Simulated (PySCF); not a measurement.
# CaSe⁻ under other conditions, part 4 of 4

PySCF 2.14.0; each run moves one setting of the base script, with the edits that it forces.

### Step 6. PCM, ε = 4.71

Variant 4 changes solvent: none (gas phase) → PCM, ε = 4.71; step after the SCF: nevpt2 → analyze.

File input.py:

```python
from pyscf import gto, scf, solvent

mol = gto.M(
    atom='Ca 0 0 0; Se 0 0 2.739',
    basis='sto-3g',
    charge=-1,
    spin=1,
    symmetry=True,
    verbose=4,
)
mf = scf.ROHF(mol)
mf = solvent.PCM(mf)
mf.with_solvent.eps = 4.71
mf = mf.newton()
mf.kernel()
mf.analyze()
print('orbital energies (hartree):', mf.mo_energy[..., max(0, mol.nelec[1]-3):mol.nelec[0]+3].round(4))
```

The run is started by

```console
$ OMP_NUM_THREADS=1 python input.py
```

The log of the run:

```text
[... 15 set-up lines left out, the same as in an earlier log ...]
symmetry origin: [0.         0.         3.25893769]
[... 16 set-up lines left out, the same as in an earlier log ...]
******** <class 'pyscf.soscf.newton_ah.SecondOrderPCMSymAdaptedROHF'> ********
method = SecondOrderPCMSymAdaptedROHF
[... 13 set-up lines left out, the same as in an earlier log ...]
******** <class 'pyscf.solvent.pcm.PCM'> (In testing) ********
[... 1 set-up line left out, the same as in an earlier log ...]
WARN: PCM is an experimental feature. It is still in testing.
Features and APIs may be changed in the future.
[... 1 set-up line left out, the same as in an earlier log ...]
lebedev_order = 29 (302 grids per sphere)
eps = 4.71
frozen = False
******** <class 'pyscf.solvent._attach_solvent.PCMSymAdaptedROHF'> Newton solver flags ********
[... 18 set-up lines left out, the same as in an earlier log ...]
PCM E_diel = -0.0528288974173334
HOMO (A1) = -0.105304372117699  LUMO (E1y) = 0.166924280917545
PCM E_diel = -0.145409768131001
Solvent Energy = -0.145409768131001
Initial guess E= -3043.34016575906  |g|= 0.271211
PCM E_diel = -0.0888680951122114
PCM E_diel = -0.0828452136454777
PCM E_diel = -0.0782454156588513
Solvent Energy = -0.0782454156588513
macro= 0  E= -3043.48323343494  delta_E= -0.143068  |g|= 0.254291  3 KF 17 JK
PCM E_diel = -0.07315851954209
PCM E_diel = -0.0727155124331502
PCM E_diel = -0.0727140148739619
Solvent Energy = -0.0727140148739619
macro= 1  E= -3043.49188670809  delta_E= -0.00865327  |g|= 0.0129921  3 KF 10 JK
PCM E_diel = -0.0725426467224043
PCM E_diel = -0.0725444306819628
Solvent Energy = -0.0725444306819628
macro= 2  E= -3043.49189257007  delta_E= -5.86198e-06  |g|= 0.00135424  2 KF 8 JK
PCM E_diel = -0.0724037177232741
PCM E_diel = -0.0724083958776199
Solvent Energy = -0.0724083958776199
macro= 3  E= -3043.49189717081  delta_E= -4.60075e-06  |g|= 0.000534324  2 KF 7 JK
PCM E_diel = -0.0722660616055869
Solvent Energy = -0.0722660616055869
macro= 4  E= -3043.49190207092  delta_E= -4.90011e-06  |g|= 0.000410646  1 KF 6 JK
PCM E_diel = -0.0721319890819755
PCM E_diel = -0.0721355088625188
Solvent Energy = -0.0721355088625188
macro= 5  E= -3043.49190672727  delta_E= -4.65634e-06  |g|= 0.000403852  2 KF 7 JK
PCM E_diel = -0.0720083329065871
PCM E_diel = -0.0720089026872511
Solvent Energy = -0.0720089026872511
macro= 6  E= -3043.49191096327  delta_E= -4.23601e-06  |g|= 0.000409707  2 KF 7 JK
PCM E_diel = -0.071896656890674
PCM E_diel = -0.0718992589277402
Solvent Energy = -0.0718992589277402
macro= 7  E= -3043.49191444598  delta_E= -3.4827e-06  |g|= 0.000389659  2 KF 7 JK
PCM E_diel = -0.0718002087097697
PCM E_diel = -0.0718006801798045
Solvent Energy = -0.0718006801798045
macro= 8  E= -3043.49191718793  delta_E= -2.74195e-06  |g|= 0.000366049  2 KF 7 JK
PCM E_diel = -0.0717183184217415
PCM E_diel = -0.0717200476181174
Solvent Energy = -0.0717200476181174
macro= 9  E= -3043.49191917176  delta_E= -1.98383e-06  |g|= 0.000324052  2 KF 7 JK
PCM E_diel = -0.071651133545844
Solvent Energy = -0.071651133545844
macro= 10  E= -3043.49192057266  delta_E= -1.40091e-06  |g|= 0.000287895  1 KF 6 JK
PCM E_diel = -0.0715964177425387
PCM E_diel = -0.0715975102318497
Solvent Energy = -0.0715975102318497
macro= 11  E= -3043.49192149109  delta_E= -9.18424e-07  |g|= 0.000207447  2 KF 7 JK
PCM E_diel = -0.0715531396736417
Solvent Energy = -0.0715531396736417
macro= 12  E= -3043.49192209292  delta_E= -6.01828e-07  |g|= 0.000200674  1 KF 6 JK
PCM E_diel = -0.0715187666880245
Solvent Energy = -0.0715187666880245
macro= 13  E= -3043.49192246735  delta_E= -3.74435e-07  |g|= 0.000135089  1 KF 7 JK
PCM E_diel = -0.0714920832228096
Solvent Energy = -0.0714920832228096
macro= 14  E= -3043.49192269653  delta_E= -2.29179e-07  |g|= 0.000105117  1 KF 6 JK
PCM E_diel = -0.0714714339615592
Solvent Energy = -0.0714714339615592
macro= 15  E= -3043.49192283449  delta_E= -1.37955e-07  |g|= 8.26979e-05  1 KF 5 JK
PCM E_diel = -0.0714555840489426
Solvent Energy = -0.0714555840489426
macro= 16  E= -3043.49192291645  delta_E= -8.19682e-08  |g|= 6.36737e-05  1 KF 5 JK
PCM E_diel = -0.0714437288808522
Solvent Energy = -0.0714437288808522
macro= 17  E= -3043.49192296428  delta_E= -4.78235e-08  |g|= 4.88705e-05  1 KF 5 JK
PCM E_diel = -0.071434289602194
Solvent Energy = -0.071434289602194
macro= 18  E= -3043.491922992  delta_E= -2.77209e-08  |g|= 3.71105e-05  1 KF 4 JK
PCM E_diel = -0.0714273893504891
Solvent Energy = -0.0714273893504891
macro= 19  E= -3043.49192300875  delta_E= -1.67543e-08  |g|= 3.36238e-05  1 KF 4 JK
PCM E_diel = -0.0714220605267761
Solvent Energy = -0.0714220605267761
macro= 20  E= -3043.49192301831  delta_E= -9.5597e-09  |g|= 2.16072e-05  1 KF 5 JK
PCM E_diel = -0.0714179142096622
Solvent Energy = -0.0714179142096622
macro= 21  E= -3043.49192302388  delta_E= -5.57066e-09  |g|= 1.7186e-05  1 KF 5 JK
PCM E_diel = -0.0714151652851196
Solvent Energy = -0.0714151652851196
macro= 22  E= -3043.4919230267  delta_E= -2.81352e-09  |g|= 1.27347e-05  1 KF 4 JK
PCM E_diel = -0.071412578261425
Solvent Energy = -0.071412578261425
macro= 23  E= -3043.49192302872  delta_E= -2.01999e-09  |g|= 1.11851e-05  1 KF 3 JK
PCM E_diel = -0.0714107751236154
Solvent Energy = -0.0714107751236154
macro= 24  E= -3043.49192302986  delta_E= -1.14778e-09  |g|= 6.96072e-06  1 KF 3 JK
PCM E_diel = -0.0714093813052408
Solvent Energy = -0.0714093813052408
macro= 25  E= -3043.49192303046  delta_E= -5.97538e-10  |g|= 6.13465e-06  1 KF 3 JK
Canonicalize SCF orbitals
macro X = 26  E=-3043.49192303046  |g|= 6.13465e-06  total 39 KF 188 JK
converged SCF energy = -3043.49192303046
**** SCF Summaries ****
Total Energy =                       -3043.491923030461294
Nuclear Repulsion Energy =             131.376598548959493
One-electron Energy =                -4527.276567504857667
Two-electron Energy =                 1352.479455306742011
Two-electron Coulomb Energy =         1474.821473207796089
DFT Exchange-Correlation Energy =     -122.342017901054078
Wave-function symmetry = Coov
occupancy for each irrep:     A1  E1x  E1y  E2x  E2y
double occ                    13    6    6    1    1
single occ                     1    0    0    0    0
**** MO energy ****
                          Roothaan           | alpha              | beta
MO #1   (A1  #1 ) energy= -455.281830102772  | -455.282546597502  | -455.281113608042  occ= 2
MO #2   (A1  #2 ) energy= -147.413945814228  | -147.414635168544  | -147.413256459912  occ= 2
MO #3   (A1  #3 ) energy= -58.4550608636314  | -58.4557045315204  | -58.4544171957425  occ= 2
MO #4   (A1  #4 ) energy= -53.1696678448444  | -53.1721660154291  | -53.1671696742593  occ= 2
MO #5   (E1x #1 ) energy= -53.1675659441707  | -53.1678500035645  | -53.1672818847769  occ= 2
MO #6   (E1y #1 ) energy= -53.1675659441706  | -53.1678500035645  | -53.1672818847769  occ= 2
MO #7   (A1  #5 ) energy= -16.2770358843595  | -16.2779284080663  | -16.2761433606528  occ= 2
MO #8   (E1x #2 ) energy= -13.1990909091982  | -13.1994514917453  | -13.198730326651   occ= 2
MO #9   (E1y #2 ) energy= -13.1990909091982  | -13.1994514917453  | -13.198730326651   occ= 2
MO #10  (A1  #6 ) energy= -13.1985609204853  | -13.2008048019204  | -13.1963170390503  occ= 2
MO #11  (A1  #7 ) energy= -7.94035778756028  | -7.94269988296914  | -7.93801569215148  occ= 2
MO #12  (A1  #8 ) energy= -5.78385755086812  | -5.79140406964053  | -5.77631103209567  occ= 2
MO #13  (E1x #3 ) energy= -5.77243047317193  | -5.77330122946875  | -5.77155971687514  occ= 2
MO #14  (E1y #3 ) energy= -5.77243047317193  | -5.77330122946875  | -5.77155971687514  occ= 2
MO #15  (A1  #9 ) energy= -2.01888680667261  | -2.02179098606422  | -2.015982627281    occ= 2
MO #16  (A1  #10) energy= -1.39767241278327  | -1.40022570279605  | -1.39511912277048  occ= 2
MO #17  (E1x #4 ) energy= -1.39369296135708  | -1.39569786162185  | -1.39168806109231  occ= 2
MO #18  (E1y #4 ) energy= -1.39369296135709  | -1.39569786162187  | -1.39168806109232  occ= 2
MO #19  (E2y #1 ) energy= -1.38205621334121  | -1.38243112941437  | -1.38168129726805  occ= 2
MO #20  (E2x #1 ) energy= -1.38205617464641  | -1.38243109071957  | -1.38168125857324  occ= 2
MO #21  (A1  #11) energy= -1.13079099609687  | -1.13803381245776  | -1.12354817973598  occ= 2
MO #22  (E1x #5 ) energy= -1.13055493162546  | -1.13181528440784  | -1.12929457884307  occ= 2
MO #23  (E1y #5 ) energy= -1.13055493162547  | -1.13181528440785  | -1.12929457884308  occ= 2
MO #24  (A1  #12) energy= -0.542702400524865 | -0.576126315550466 | -0.50927848549924  occ= 2
MO #25  (A1  #13) energy= -0.110692127037462 | -0.149878553075943 | -0.0715057009989969 occ= 2
MO #26  (E1x #6 ) energy= -0.0987609679708087 | -0.107940076553591 | -0.0895818593880255 occ= 2
MO #27  (E1y #6 ) energy= -0.0987609679708045 | -0.107940076553587 | -0.0895818593880213 occ= 2
MO #28  (A1  #14) energy= 0.0590526248652299 | -0.0926812346807144 | 0.210786484411174  occ= 1
MO #29  (E1x #7 ) energy= 0.284528599624008  | 0.277685851595205  | 0.29137134765281   occ= 0
MO #30  (E1y #7 ) energy= 0.28452859962401   | 0.277685851595207  | 0.291371347652813  occ= 0
MO #31  (A1  #15) energy= 0.44810560049722   | 0.42029522898563   | 0.47591597200881   occ= 0
 ** Mulliken pop on meta-lowdin orthogonal AOs  **
 ** Mulliken pop  **
pop of  0 Ca 1s           2.00000
pop of  0 Ca 2s           1.99998
pop of  0 Ca 3s           1.99998
pop of  0 Ca 4s           1.78634
pop of  0 Ca 2px          1.99999
pop of  0 Ca 2py          1.99999
pop of  0 Ca 2pz          1.99997
pop of  0 Ca 3px          1.99821
pop of  0 Ca 3py          1.99821
pop of  0 Ca 3pz          1.99820
pop of  0 Ca 4px          0.07829
pop of  0 Ca 4py          0.07829
pop of  0 Ca 4pz          0.15062
pop of  1 Se 1s           2.00000
pop of  1 Se 2s           1.99999
pop of  1 Se 3s           1.99995
pop of  1 Se 4s           1.98892
pop of  1 Se 2px          2.00000
pop of  1 Se 2py          2.00000
pop of  1 Se 2pz          2.00000
pop of  1 Se 3px          1.99992
pop of  1 Se 3py          1.99992
pop of  1 Se 3pz          1.99936
pop of  1 Se 4px          1.92368
pop of  1 Se 4py          1.92368
pop of  1 Se 4pz          1.07719
pop of  1 Se 3dxy         2.00000
pop of  1 Se 3dyz         1.99991
pop of  1 Se 3dz^2        1.99951
pop of  1 Se 3dxz         1.99991
pop of  1 Se 3dx2-y2      2.00000
 ** Mulliken atomic charges  **
charge of    0Ca =     -0.08804
charge of    1Se =     -0.91196

WARN: System has nonzero charge -1; the dipole moment is origin-dependent.
Location of origin: [0. 0. 0.]

Dipole moment(X, Y, Z, Debye):  0.00000,  0.00000, -8.03586
orbital energies (hartree): [-0.1107 -0.0988 -0.0988  0.0591  0.2845  0.2845  0.4481]
```

Wall time 4.3 s (1 thread of Intel Xeon Platinum 8488C, shared host).

Outcome: E(SCF) = -3043.491923 Eh (-1.8948 eV from the base).

### Step 7. Comparison

What follows sums up all 4 parts.

| run | E(SCF) (hartree) | from base (eV) | cycles | after the SCF |
| --- | --- | --- | --- | --- |
| base | -3043.422290 | 0 | 9 macro | NEVPT2 correlation -1.030 eV (from the SCF energy, the CASSCF gain included) |
| bond 2.821 Å | -3043.422441 | -0.0041 | 7 macro | NEVPT2 correlation -0.953 eV (from the SCF energy, the CASSCF gain included) |
| bond 2.657 Å | -3043.420362 | +0.0525 | 8 macro | NEVPT2 correlation -1.106 eV (from the SCF energy, the CASSCF gain included) |
| electric field -0.01 a.u. | -3043.456114 | not comparable | 8 macro | NEVPT2 correlation -1.271 eV (from the SCF energy, the CASSCF gain included) |
| PCM, ε = 4.71 | -3043.491923 | -1.8948 | 26 macro | n/a |

In words: The largest comparable shift of the SCF energy, -1.895 eV, comes with the run “PCM, ε = 4.71”. A continuum solvent with ε = 4.71 lowers the energy by 1.895 eV, a large gain because the system is charged.
